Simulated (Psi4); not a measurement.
**CrCl2O2 (SMILES [O]=[Cr](=[O])([Cl])[Cl]) at M06-2X/def2-SVP**

What is the energy change on altering one bond length of CrCl2O2 at M06-2X/def2-SVP? 

Program for the calculation: Psi4 1.11.

2 further runs of the same task are left out: 2 set aside as unsound or not needed.

**1. The molecule**

CrCl2O2: 5 atoms, total charge 0, spin state singlet. As SMILES, `[O]=[Cr](=[O])([Cl])[Cl]`. Geometry: relaxed at PBE0-D4/def2-TZVP.

Bond lengths: O1–Cr2 1.536 Å, Cr2–O3 1.536 Å, Cr2–Cl4 2.104 Å, Cr2–Cl5 2.104 Å. Angles: O1–Cr2–O3 109.0°, O1–Cr2–Cl4 109.3°, O1–Cr2–Cl5 109.3°, O3–Cr2–Cl4 109.3°, O3–Cr2–Cl5 109.3°, Cl4–Cr2–Cl5 110.7°.

**2. The energy at M06-2X/def2-SVP**

calc.in

```
memory 2200 mb

molecule {
  0 1
  O      0.374570    -0.043450     1.565000
  Cr     0.078670    -0.072270     0.057880
  O      0.938460    -1.162700    -0.599050
  Cl    -1.956170    -0.516920    -0.242370
  Cl     0.564460     1.795340    -0.781470
  symmetry c1
  no_reorient
  no_com
}

set globals {
  basis                def2-SVP
  reference            rks
  puream               true
  e_convergence        1e-09
  d_convergence        1e-08
  scf_type             pk
  dft_radial_points    99
  dft_spherical_points 590
}

E, wfn = energy("m06-2x", return_wfn=True)
oeprop(wfn, "DIPOLE", "QUADRUPOLE", "WIBERG_LOWDIN_INDICES", title="M06-2X")
```

Started as:

```
psi4 -i calc.in -o calc.out -n 1
```

calc.out:

```text
[...]
  Running in c1 symmetry.
[...]
  Nuclear repulsion =  491.551494877861444
[...]
  Multiplicity = 1
[...]
  Nalpha       = 37
  Nbeta        = 37
[...]
    Number of basis functions: 95
[...]
   @RKS iter   1: -2114.31388498224760   -4.47705e-01   8.21406e-03 ADIIS/DIIS
[...]
   @RKS iter  17: -2114.61364419976508    2.27374e-12   6.83206e-09 DIIS
[...]
    Orbital Energies [Eh]
    ---------------------
    Doubly Occupied:
       1A   -217.752408     2A   -102.673580     3A   -102.673527
       4A    -25.583227     5A    -21.877220     6A    -21.875319
       7A    -21.874955     8A    -19.749756     9A    -19.749751
      10A     -9.844265    11A     -9.844240    12A     -7.569345
      13A     -7.569340    14A     -7.565596    15A     -7.565592
      16A     -7.564601    17A     -7.564593    18A     -3.328933
      19A     -2.244161    20A     -2.233400    21A     -2.217718
      22A     -1.103992    23A     -1.092560    24A     -0.940611
      25A     -0.934118    26A     -0.586314    27A     -0.581614
      28A     -0.548646    29A     -0.539141    30A     -0.528667
      31A     -0.482614    32A     -0.467821    33A     -0.460695
      34A     -0.445047    35A     -0.417423    36A     -0.409348
[...]
  @RKS Final Energy: -2114.61364419976508
   => Energetics <=
    Nuclear Repulsion Energy =            491.5514948778614439
    One-Electron Energy =               -3887.8791372429122930
    Two-Electron Energy =                1339.5503646538193152
    DFT Exchange-Correlation Energy =     -57.8363664885334714
    Empirical Dispersion Energy =           0.0000000000000000
    VV10 Nonlocal Energy =                  0.0000000000000000
    Total Energy =                      -2114.6136441997646216
[...]
 Multipole Moments:
 ------------------------------------------------------------------------------------
     Multipole            Electronic (a.u.)      Nuclear  (a.u.)        Total (a.u.)
 ------------------------------------------------------------------------------------
 L = 1.  Multiply by 2.5417464519 to convert [e a0] to [Debye]
 Dipole X            :         21.1594207          -21.2910718           -0.1316511
 Dipole Y            :        -19.4367253           19.5576449            0.1209196
 Dipole Z            :         15.5662897          -15.6631084           -0.0968187
 Magnitude           :                                                    0.2032915
 L = 2.  Multiply by 1.3450342976 to convert [e a0^2] to [Debye ang]
 Quadrupole XX       :       -319.2922779          281.3473740          -37.9449038
 Quadrupole XY       :        -90.2822482           90.7837730            0.5015248
[...]
```

It took 46 s on 1 thread of Intel Xeon Platinum 8259CL at 2.50GHz (Skylake/Cascade Lake), shared host; peak memory 1.1 GiB.

**3. The distorted shape, same level**

calc.dat

```
memory 2200 mb

molecule {
  0 1
  O
  Cr 1 1.536163
  O 2 1.536175 1 108.96934
  Cl 2 2.104385 1 109.28103 3 119.35059
  Cl 2 2.4201 1 109.28086 3 -119.35028
  symmetry c1
  no_reorient
  no_com
}

set {
  basis                def2-SVP
  reference            rks
  puream               true
  e_convergence        1e-09
  d_convergence        1e-08
  scf_type             pk
  dft_radial_points    99
  dft_spherical_points 590
}

energy_value, wavefunction = energy('m06-2x', return_wfn=True)
oeprop(wavefunction, 'LOWDIN_CHARGES', 'WIBERG_LOWDIN_INDICES', 'MULLIKEN_CHARGES')
print_variables()
```

Started as:

```
psi4 -i calc.dat -o calc.out -n 1
```

calc.out, cut to the lines that bear on the results:

```text
[...]
  Running in c1 symmetry.
[...]
  Nuclear repulsion =  470.913849300130551
[...]
  Multiplicity = 1
[...]
  Nalpha       = 37
  Nbeta        = 37
[...]
    Number of basis functions: 95
[...]
   @RKS iter   1: -2114.35770700218518   -7.43468e-01   7.18034e-03 ADIIS/DIIS
[...]
   @RKS iter  18: -2114.59495455378237   -8.64020e-12   9.53973e-09 DIIS
[...]
  @RKS Final Energy: -2114.59495455378237
   => Energetics <=
    Nuclear Repulsion Energy =            470.9138493001305505
    One-Electron Energy =               -3846.4161480880761701
    Two-Electron Energy =                1318.7087489668326725
    DFT Exchange-Correlation Energy =     -57.8014047326696598
    Empirical Dispersion Energy =           0.0000000000000000
    VV10 Nonlocal Energy =                  0.0000000000000000
    Total Energy =                      -2114.5949545537823724
[...]
 Multipole Moments:
 ------------------------------------------------------------------------------------
     Multipole            Electronic (a.u.)      Nuclear  (a.u.)        Total (a.u.)
 ------------------------------------------------------------------------------------
 L = 1.  Multiply by 2.5417464519 to convert [e a0] to [Debye]
 Dipole X            :          0.5764419           -0.0895237            0.4869183
 Dipole Y            :          0.0626697           -0.1228644           -0.0601948
 Dipole Z            :          0.0446873           -0.0876762           -0.0429889
 Magnitude           :                                                    0.4925047
[...]
  Mulliken Charges: (a.u.)
   Center  Symbol    Alpha    Beta     Spin     Total
       1     O     4.13438  4.13438  0.00000 -0.26876
       2    CR    11.61294 11.61294  0.00000  0.77412
       3     O     4.13438  4.13438  0.00000 -0.26877
       4    CL     8.53092  8.53092  0.00000 -0.06184
       5    CL     8.58738  8.58738  0.00000 -0.17476
   Total alpha = 37.00000, Total beta = 37.00000, Total charge =  0.00000
  Lowdin Charges: (a.u.)
   Center  Symbol    Alpha    Beta     Spin     Total
       1     O     3.99658  3.99658  0.00000  0.00684
[...]
```

It took 45 s on 1 thread of Intel Xeon Platinum 8259CL at 2.50GHz (Skylake/Cascade Lake), shared host; peak memory 1 GiB.

**4. Results**

Level: M06-2X/def2-SVP.

```
                                                           quantity           value
                                          first shape: total energy  -2114.61364 Eh
                                         first shape: dipole moment          0.52 D
                                           first shape: HOMO energy       -10.98 eV
                                           first shape: LUMO energy        -4.12 eV
                                         first shape: HOMO–LUMO gap         6.86 eV
                                      distorted shape: total energy  -2114.59495 Eh
                                     distorted shape: dipole moment          1.25 D
                                       distorted shape: HOMO energy       -10.49 eV
                                       distorted shape: LUMO energy        -4.59 eV
                                     distorted shape: HOMO–LUMO gap         5.90 eV
energy change with the Cr2–Cl5 bond stretched from 2.104 to 2.420 Å        0.509 eV
```

With the Cr2–Cl5 bond stretched from 2.104 to 2.420 Å the energy rises by 0.51 eV (49.1 kJ/mol). The first shape isn't relaxed at this level, so the change isn't measured from a minimum.
